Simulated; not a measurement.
A first try at a geometry optimisation of C₂H₉AlSi, SMILES [AlH2][CH2]C[SiH3], using the Python package of the program (0.2.0).

`opt_c2h9alsi.py`:
```python
# -*- coding: utf-8 -*-
'''Relax the C2H9AlSi molecule.'''

import itertools
import warnings

import dft as az
from ase.data import atomic_numbers, covalent_radii
import numpy as np

GEOMETRY = '''
Al   -1.13210    2.09090   -0.61110
C    -0.70820    0.19600   -0.46650
C     0.51720    0.00940    0.36840
Si    1.05760   -1.79820    0.51840
H    -1.23190    2.82230   -2.07760
H    -1.49380    3.00220    0.69020
H    -0.51260   -0.19590   -1.48620
H    -1.52650   -0.31200   -0.00870
H     1.41270    0.55550   -0.03920
H     0.38620    0.40960    1.42860
H     1.21870   -2.35810   -0.79860
H    -0.11170   -2.52330    1.16980
H     2.14490   -1.93320    1.32730
'''

warnings.simplefilter('ignore', az.DeckWarning)

geometry = az.Crystal.molecule()
for line in GEOMETRY.strip().splitlines():
    symbol, *xyz = line.split()
    geometry = geometry.atom(symbol, [float(v) for v in xyz])

base = (
    geometry.calculation()
    .basis(gaussian='6-31G*')
    .functional('cam_b3lyp')
)
symbols = [site.symbol for site in geometry.cartesian_sites]
start = np.array([site.position_ang for site in geometry.cartesian_sites], dtype=float)
def progress(event):
    if event['event'] == 'relax_step':
        row = event['data']
        print(f'step {row["step"]:3d}  E = {row["lagrangian_ev"]:.6f} eV  largest force component {row["allowed_force_max_ev_ang"]:.4f} eV/A')


rep = base.relax(force_tolerance=0.005, max_steps=30).session().plan().execute(on_event=progress).report
end = np.array(rep['positions_ang'])

for key in ('converged', 'free_energy', 'reference_energy_ev', 'n_frozen', 'n_occupied', 'n_virtual'):
    print(f'{key:22s} {rep[key]}')

# pairs closer than 1.2 times the sum of covalent radii, before or after
radius = [covalent_radii[atomic_numbers[s]] for s in symbols]
span = lambda where, i, j: np.linalg.norm(where[i] - where[j])
bonded = [(i, j) for i, j in itertools.combinations(range(len(symbols)), 2) if min(span(start, i, j), span(end, i, j)) < 1.2 * (radius[i] + radius[j])]
print('pair        before    after (A)')
for i, j in bonded:
    print(f'{symbols[i]}{i}-{symbols[j]}{j}'.ljust(10), f'{span(start, i, j):8.4f} {span(end, i, j):8.4f}')

charges = rep['charge_distribution']
print('dipole moment', round(4.803205 * float(np.linalg.norm(charges['dipole_moment_e_ang'])), 3), 'D')
print('Mulliken:', [(s, round(q, 3)) for s, q in zip(symbols, charges['mulliken_charges_e'])])
```

```console
$ python opt_c2h9alsi.py
step   1  E = -16692.021477 eV  largest force component 3.5197 eV/A
step   2  E = -16692.375754 eV  largest force component 1.0144 eV/A
step   3  E = -16692.422025 eV  largest force component 0.1631 eV/A
step   4  E = -16692.421649 eV  largest force component 0.3939 eV/A
step   5  E = -16692.424685 eV  largest force component 0.0308 eV/A
step   6  E = -16692.425671 eV  largest force component 0.0121 eV/A
step   7  E = -16692.426591 eV  largest force component 0.0801 eV/A
step   8  E = -16692.426738 eV  largest force component 0.0771 eV/A
step   9  E = -16692.428950 eV  largest force component 0.0841 eV/A
step  10  E = -16692.429681 eV  largest force component 0.1217 eV/A
step  11  E = -16692.431213 eV  largest force component 0.0584 eV/A
step  12  E = -16692.433075 eV  largest force component 0.0340 eV/A
step  13  E = -16692.433676 eV  largest force component 0.1481 eV/A
step  14  E = -16692.435396 eV  largest force component 0.0555 eV/A
step  15  E = -16692.436434 eV  largest force component 0.0049 eV/A
step  16  E = -16692.436559 eV  largest force component 0.1115 eV/A
step  17  E = -16692.436022 eV  largest force component 0.1120 eV/A
step  18  E = -16692.438274 eV  largest force component 0.0367 eV/A
step  19  E = -16692.438580 eV  largest force component 0.0122 eV/A
step  20  E = -16692.438907 eV  largest force component 0.0458 eV/A
step  21  E = -16692.439109 eV  largest force component 0.0412 eV/A
step  22  E = -16692.439274 eV  largest force component 0.0104 eV/A
step  23  E = -16692.439413 eV  largest force component 0.0167 eV/A
step  24  E = -16692.439128 eV  largest force component 0.0805 eV/A
step  25  E = -16692.439525 eV  largest force component 0.0180 eV/A
step  26  E = -16692.439541 eV  largest force component 0.0153 eV/A
step  27  E = -16692.439553 eV  largest force component 0.0071 eV/A
step  28  E = -16692.439557 eV  largest force component 0.0018 eV/A
converged              True
Traceback (most recent call last):
  File "opt_c2h9alsi.py", line 51, in <module>
    print(f'{key:22s} {rep[key]}')
                       ~~~^^^^^
KeyError: 'free_energy'
```

Find the fault and give the corrected script.

The fault: the report has no such key (the free energy stands under free_energy_ev). The cap on steps that the faulty run carried goes too. The change:

```diff
--- before
+++ after
@@ -46,6 +46,6 @@
 
-rep = base.relax(force_tolerance=0.005, max_steps=30).session().plan().execute(on_event=progress).report
+rep = base.relax(force_tolerance=0.005).session().plan().execute(on_event=progress).report
 end = np.array(rep['positions_ang'])
 
-for key in ('converged', 'free_energy', 'reference_energy_ev', 'n_frozen', 'n_occupied', 'n_virtual'):
+for key in ('converged', 'free_energy_ev', 'reference_energy_ev', 'n_frozen', 'n_occupied', 'n_virtual'):
     print(f'{key:22s} {rep[key]}')
```

After the fix:

```console
$ python opt_c2h9alsi.py
step   1  E = -16692.021477 eV  largest force component 3.5197 eV/A
step   2  E = -16692.375754 eV  largest force component 1.0144 eV/A
step   3  E = -16692.422025 eV  largest force component 0.1631 eV/A
step   4  E = -16692.421649 eV  largest force component 0.3939 eV/A
step   5  E = -16692.424685 eV  largest force component 0.0308 eV/A
step   6  E = -16692.425671 eV  largest force component 0.0121 eV/A
step   7  E = -16692.426591 eV  largest force component 0.0801 eV/A
step   8  E = -16692.426738 eV  largest force component 0.0771 eV/A
step   9  E = -16692.428950 eV  largest force component 0.0841 eV/A
step  10  E = -16692.429681 eV  largest force component 0.1217 eV/A
step  11  E = -16692.431213 eV  largest force component 0.0584 eV/A
step  12  E = -16692.433075 eV  largest force component 0.0340 eV/A
step  13  E = -16692.433676 eV  largest force component 0.1481 eV/A
step  14  E = -16692.435396 eV  largest force component 0.0555 eV/A
step  15  E = -16692.436434 eV  largest force component 0.0049 eV/A
step  16  E = -16692.436559 eV  largest force component 0.1115 eV/A
step  17  E = -16692.436022 eV  largest force component 0.1120 eV/A
step  18  E = -16692.438274 eV  largest force component 0.0367 eV/A
step  19  E = -16692.438580 eV  largest force component 0.0122 eV/A
step  20  E = -16692.438907 eV  largest force component 0.0458 eV/A
step  21  E = -16692.439109 eV  largest force component 0.0412 eV/A
step  22  E = -16692.439274 eV  largest force component 0.0104 eV/A
step  23  E = -16692.439413 eV  largest force component 0.0167 eV/A
step  24  E = -16692.439128 eV  largest force component 0.0805 eV/A
step  25  E = -16692.439525 eV  largest force component 0.0180 eV/A
step  26  E = -16692.439541 eV  largest force component 0.0153 eV/A
step  27  E = -16692.439553 eV  largest force component 0.0071 eV/A
step  28  E = -16692.439557 eV  largest force component 0.0018 eV/A
converged              True
free_energy_ev         -16692.43971135774
reference_energy_ev    -16692.43971135774
n_frozen               0
n_occupied             [24, 24]
n_virtual              [62, 62]
pair        before    after (A)
Al0-C1       1.9471   1.9646
Al0-H4       1.6418   1.5904
Al0-H5       1.6293   1.5902
C1-C2        1.4945   1.5449
C1-H6        1.1098   1.1005
C1-H7        1.0664   1.1005
C2-Si3       1.8926   1.8854
C2-H8        1.1253   1.0970
C2-H9        1.1408   1.0970
Si3-H10      1.4401   1.4875
Si3-H11      1.5223   1.4875
Si3-H12      1.3619   1.4882
dipole moment 0.277 D
Mulliken: [('Al', 0.429), ('C', -0.528), ('C', -0.46), ('Si', 0.36), ('H', -0.109), ('H', -0.11), ('H', 0.162), ('H', 0.162), ('H', 0.163), ('H', 0.163), ('H', -0.077), ('H', -0.077), ('H', -0.078)]
```

What to keep in mind:
- Total energies depend on the basis set; only differences at equal settings carry meaning.
- The end point is the stationary point reached from this start; no frequency run checks that it is a minimum, and the basis set is modest.
- It ran for 2.6 min on 1 thread of Arm Neoverse V1 (shared host), peak memory 0.29 GiB.
